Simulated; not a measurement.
# F: from a first cell to all-electron results, part 2 of 2

What cell, bands and charges does F2 molecule in a box have, and do the methods agree? The runs shown use PAW, LAPW and crystal datasets. Its runs: relaxed (PAW); the reference run (LAPW, PAW and crystal datasets).

DFT r²SCAN; a cell built from a prototype (F2 molecule in a box), not taken from measurement. «Crystal datasets» are all-electron PAW datasets made for this crystal. The steps go on from the part before.

### Step 4. The relaxed cell, LAPW

Contents of input.yaml:

```yaml
crystal:
  lattice:
    - [9.0, 0.0, 0.0]
    - [0.0, 9.2, 0.0]
    - [0.0, 0.0, 10.4]
  atoms:
    - { symbol: F, position: [0.5, 0.5, 0.4328958309] }
    - { symbol: F, position: [0.5, 0.5, 0.5671041691] }
kpoints:
  mp_grid: { grid: [1, 1, 1] }
scf:
  occupations: { method: fermi_dirac, width: 0.01 }
hamiltonian:
  xc: r2scan
  pseudopotentials: { kind: all_electron, lapw: { basis_error: 0.0005 } }
output:
  forces: true
  stress: true
  eigenvalues: true
```

On the command line:

```bash
$ dft run input.yaml --threads 4 --pin off --max-ram 10240MiB --backend cpu --events-out ev --progress --plain --runs-dir out
```

The program printed (excerpt; [...] marks lines left out):

```text
LAPW: plane waves up to 14.378 Å⁻¹, error target 5.0e-4 eV per atom; small_component_spin mean_spin; F in spheres of 0.698 Å, 9 of its electrons in bands, Dirac shells []
[...]
Pseudopotentials: kind: all_electron
Pseudopotential: F, LAPW, valence charge 9, Koelling and Harmon's equation, gaussian nucleus
Functional definition: r2SCAN
[...]
Crystal: 2 atoms, lattice volume = 861.120 Å³
Basis set: ecut = 787.6657842005104 eV, 43229 PW (Γ), exchange–correlation at level 3
Bands: 13, of which v1, the nominal top of the filled ones, is band 9 counted from 1 (8 counted from 0)
Symmetry: 8 space group operations
Space group: Pmmm (ITA 47), of the structure as read, at distance tolerance 9.5e-5 Å
k-points: 1
[...]
SCF iter   1: F=—  HF=-5435.016658 eV  |F-HF|=—  |Δ(HF+E_count)|=         —  Δρ=1.59e-2  dr2=8.40e-1  dr2_τ=1.28e-1  ethr=4.70e-3  ⟨swp⟩=2.0  Hψ=83  notcnv=0
[...]
the basis was enlarged: its passes take 678.0 KiB over the memory plan, 1 of 1 planned eigensolver slots
[...]
SCF iter   7: F=-5434.614639 eV  HF=-5434.614639 eV  |F-HF|=3.12e-8  |Δ(HF+E_count)|=   2.42e-7  Δρ=4.78e-7  dr2=1.00e-9  dr2_τ=4.64e-8  ethr=2.00e-10  ⟨swp⟩=5.0  Hψ=45  notcnv=0
[...]
SCF converged after 7 iterations
Free energy (F): -5434.614639 eV
[...]
E sigma→0 (E₀):  -5434.614639 eV
Fermi energy:    -7.321058 eV
[...]
--- Forces (eV/Å), atoms counted from 1 ---
  atom   1  F     -0.00000000    -0.00000000    -0.03902242
  atom   2  F     -0.00000000    -0.00000000     0.03902242
[...]
--- Stress (GPa, compression-positive) ---
       -0.000128       0.000000      -0.000000
        0.000000      -0.000154       0.000000
       -0.000000       0.000000       0.010205
  P = ⅓ Tr σ = 0.0033 GPa (0.033 kbar)
--- Band table (eV) ---
  k-point 0: bands = ["-669.7360", "-669.7359", "-35.6168", "-28.9207", "-15.6116", "-13.3227", "-13.3227", "-9.6987", "-9.6987", "-4.9504", "0.0720", "1.4683", "1.4765"]
```

Wall time 40 s (4 threads of Arm Neoverse V1, shared host); peak memory 2 GiB.

Result: pressure 0.00 GPa; gap on the k mesh 4.75 eV; largest force 0.039 eV/Å.

### Step 5. The relaxed cell, PAW

Changes to input.yaml since step 4:

```diff
@@ -14,3 +14,3 @@
   xc: r2scan
-  pseudopotentials: { kind: all_electron, lapw: { basis_error: 0.0005 } }
+  pseudopotentials: { kind: paw }
 output:
@@ -19 +19,5 @@
   eigenvalues: true
+  write_density: true
+  write_potential: true
+  elf: true
+  volumetric_format: npy
```

On the command line:

```bash
$ dft run input.yaml --threads 4 --pin off --max-ram 10240MiB --backend cpu --events-out ev --progress --plain --runs-dir out
```

The program printed (excerpt; [...] marks lines left out):

```text
[...]
[... 3 set-up lines as earlier in the session ...]
[...]
Crystal: 2 atoms, lattice volume = 861.120 Å³
Basis set: ecut = 500 eV, 21889 PW (Γ), exchange–correlation on 288×288×320 points (64 copies of the dense FFT grid, shifted against one another)
Bands: 11, of which v1, the nominal top of the filled ones, is band 7 counted from 1 (6 counted from 0)
[... 2 set-up lines as earlier in the session ...]
k-points: 1
[...]
SCF iter   1: F=—  HF=-1613.701428 eV  |F-HF|=—  |Δ(HF+E_count)|=         —  Δρ=1.39e-3  dr2=1.15e-2  dr2_τ=1.21e-1  ethr=1.77e-3  ⟨swp⟩=5.0  Hψ=63  notcnv=0
[...]
SCF iter   6: F=-1613.711423 eV  HF=-1613.711423 eV  |F-HF|=4.57e-10  |Δ(HF+E_count)|=   5.00e-8  Δρ=4.11e-7  dr2=4.51e-10  dr2_τ=1.58e-10  ethr=1.10e-10  ⟨swp⟩=7.0  Hψ=71  notcnv=0
[...]
WARN: The output density's exchange-correlation potential varies sharply where the density is thin. Do not read a vacuum level from v_tot or v_xc, or from such a field of the output density. On a cell that repeats whose density bears no net charge and no dipole along the vacuum's axis use [...]
SCF converged after 6 iterations
Free energy (F): -1613.711423 eV
[...]
E sigma→0 (E₀):  -1613.711423 eV
Fermi energy:    -7.315886 eV
[...]
--- Forces (eV/Å), atoms counted from 1 ---
  atom   1  F     -0.00000000     0.00000000     0.00005724
  atom   2  F      0.00000000    -0.00000000    -0.00005724
[...]
--- Stress (GPa, compression-positive) ---
        0.000031      -0.000000      -0.000000
       -0.000000       0.000377       0.000000
       -0.000000       0.000000      -0.000633
  P = ⅓ Tr σ = -0.0001 GPa (-0.001 kbar)
--- Band table (eV) ---
  k-point 0: bands = ["-35.6190", "-28.9089", "-15.6059", "-13.3295", "-13.3295", "-9.7029", "-9.7029", "-4.9358", "0.0701", "1.4665", "1.4742"]
```

Run time: 12 s. Hardware: 4 threads of Arm Neoverse V1, shared host; peak memory 2.2 GiB.

This run gives: pressure 0.00 GPa; gap on the k mesh 4.77 eV.

Density in a lattice plane of the grid's cell (edges 9.00 and 10.40 Å, at 0.500 of the third edge), which holds F.

Ten even steps from ' ' (-0.01 e/Å³) to '@' (9.52 e/Å³):
```
                                        
                                        
                                        
                                        
                                        
                                        
                                        
                  ::**::                
                  ==@@==                
                    ::                  
                  ==@@==                
                  ::**::                
                                        
                                        
                                        
                                        
                                        
                                        
                                        
                                        
```
Columns run along the first of these edges and rows up along the second, over one cell in 20 and 20 even steps from the bottom left corner. Atoms in the plane (fractional): F at (0.50, 0.43), F at (0.50, 0.57).

ELF in the same plane.

Values, 12 rows by 10 columns:
```
0.00 0.00 0.00 0.00 0.00 0.00 0.00 0.00 0.00 0.00
0.00 0.00 0.00 0.00 0.00 0.00 0.00 0.00 0.00 0.00
0.00 0.00 0.00 0.00 0.00 0.00 0.00 0.00 0.00 0.00
0.00 0.00 0.00 0.02 0.15 0.18 0.15 0.02 0.00 0.00
0.00 0.00 0.00 0.05 0.77 0.61 0.77 0.05 0.00 0.00
0.00 0.00 0.00 0.00 0.06 0.61 0.06 0.00 0.00 0.00
0.00 0.00 0.00 0.05 0.77 0.61 0.77 0.05 0.00 0.00
0.00 0.00 0.00 0.02 0.15 0.18 0.15 0.02 0.00 0.00
0.00 0.00 0.00 0.00 0.00 0.00 0.00 0.00 0.00 0.00
0.00 0.00 0.00 0.00 0.00 0.00 0.00 0.00 0.00 0.00
0.00 0.00 0.00 0.00 0.00 0.00 0.00 0.00 0.00 0.00
0.00 0.00 0.00 0.00 0.00 0.00 0.00 0.00 0.00 0.00
```
Columns run along the first of these edges and rows up along the second, over one cell in 10 and 12 even steps from the bottom left corner. Atoms in the plane (fractional): F at (0.50, 0.43), F at (0.50, 0.57).

Both are smooth fields of the valence electrons: close to the nuclei they are not physical.

Outside the cores ELF peaks at 0.89 beside F, off the lines to its neighbours, 0.5 Å from F; 0.61 on the F–F line, 0.7 Å from F.

### Step 6. The relaxed cell, crystal datasets

Changes to input.yaml since step 5:

```diff
@@ -14,3 +14,3 @@
   xc: r2scan
-  pseudopotentials: { kind: paw }
+  pseudopotentials: { kind: all_electron, datasets: crystal }
 output:
@@ -19,5 +19 @@
   eigenvalues: true
-  write_density: true
-  write_potential: true
-  elf: true
-  volumetric_format: npy
```

On the command line:

```bash
$ dft run input.yaml --threads 4 --pin off --max-ram 10240MiB --backend cpu --events-out ev --progress --plain --runs-dir out
```

The program printed (excerpt; [...] marks lines left out):

```text
[...]
[... 1 set-up line as earlier in the session ...]
Pseudopotential: F, paw, valence charge 7, recommended cutoff 860 eV (normal), Koelling and Harmon's equation, gaussian nucleus
[... 1 set-up line as earlier in the session ...]
[...]
Crystal: 2 atoms, lattice volume = 861.120 Å³
Basis set: ecut = 860 eV, 49349 PW (Γ), exchange–correlation on 360×360×405 points (27 copies of the dense FFT grid, shifted against one another)
Bands: 11, of which v1, the nominal top of the filled ones, is band 7 counted from 1 (6 counted from 0)
[... 2 set-up lines as earlier in the session ...]
k-points: 1
[...]
SCF iter   1: F=—  HF=-5435.022311 eV  |F-HF|=—  |Δ(HF+E_count)|=         —  Δρ=3.04e-2  dr2=1.68e0  dr2_τ=3.47e-1  ethr=1.27e-2  ⟨swp⟩=12.0  Hψ=67  notcnv=0
[...]
Past the cutoffs: a stress includes 0.0001 GPa for waves and charges beyond them, in addition to the slope of what the spheres take
In the spheres:  the bands' charges fall short by 1.3e-7 e at most (sound up to 1e-3)
Fermi energy:    -7.321229 eV
[...]
  The terms above E_closure are by the made datasets' own strengths, without shells solved beside the bands.
--- Forces (eV/Å), atoms counted from 1 ---
  atom   1  F      0.00000000    -0.00000000    -0.03677309
  atom   2  F      0.00000000     0.00000000     0.03677309
[...]
--- Stress (GPa, compression-positive) ---
        0.000208      -0.000000      -0.000000
       -0.000000       0.000196      -0.000000
       -0.000000      -0.000000       0.009628
  P = ⅓ Tr σ = 0.0033 GPa (0.033 kbar)
--- Band table (eV) ---
  k-point 0: bands = ["-35.6171", "-28.9209", "-15.6119", "-13.3229", "-13.3229", "-9.6989", "-9.6989", "-4.9505", "0.0717"]
```

Wall time 23 s (4 threads of Arm Neoverse V1, shared host); peak memory 5.3 GiB.

Read from it: pressure 0.00 GPa; gap on the k mesh 4.75 eV; largest force 0.037 eV/Å.

### Step 7. Side by side

| run | gap on the k mesh (eV) | largest force (eV/Å) | SCF cycles, all passes | time |
| --- | --- | --- | --- | --- |
| Relaxed molecule, LAPW | 4.75 | 0.039 | 7 | 40 s |
| Relaxed molecule, PAW | 4.77 | 0.000 | 6 | 12 s |
| Relaxed molecule, crystal datasets | 4.75 | 0.037 | 7 | 23 s |

### Step 8. Outcome

The summary covers parts 1 to 2.

| quantity | value |
| --- | --- |
| bond length (PAW) | 1.396 Å |

What this shows: The bond relaxes to 1.396 Å by PAW. At that length LAPW leaves a force of 0.039 eV/Å. The gap here is that between the molecule's highest filled and lowest empty level.

The gaps are Kohn-Sham values of a semilocal functional, not quasiparticle or optical gaps. Such gaps usually fall short of the measured ones.
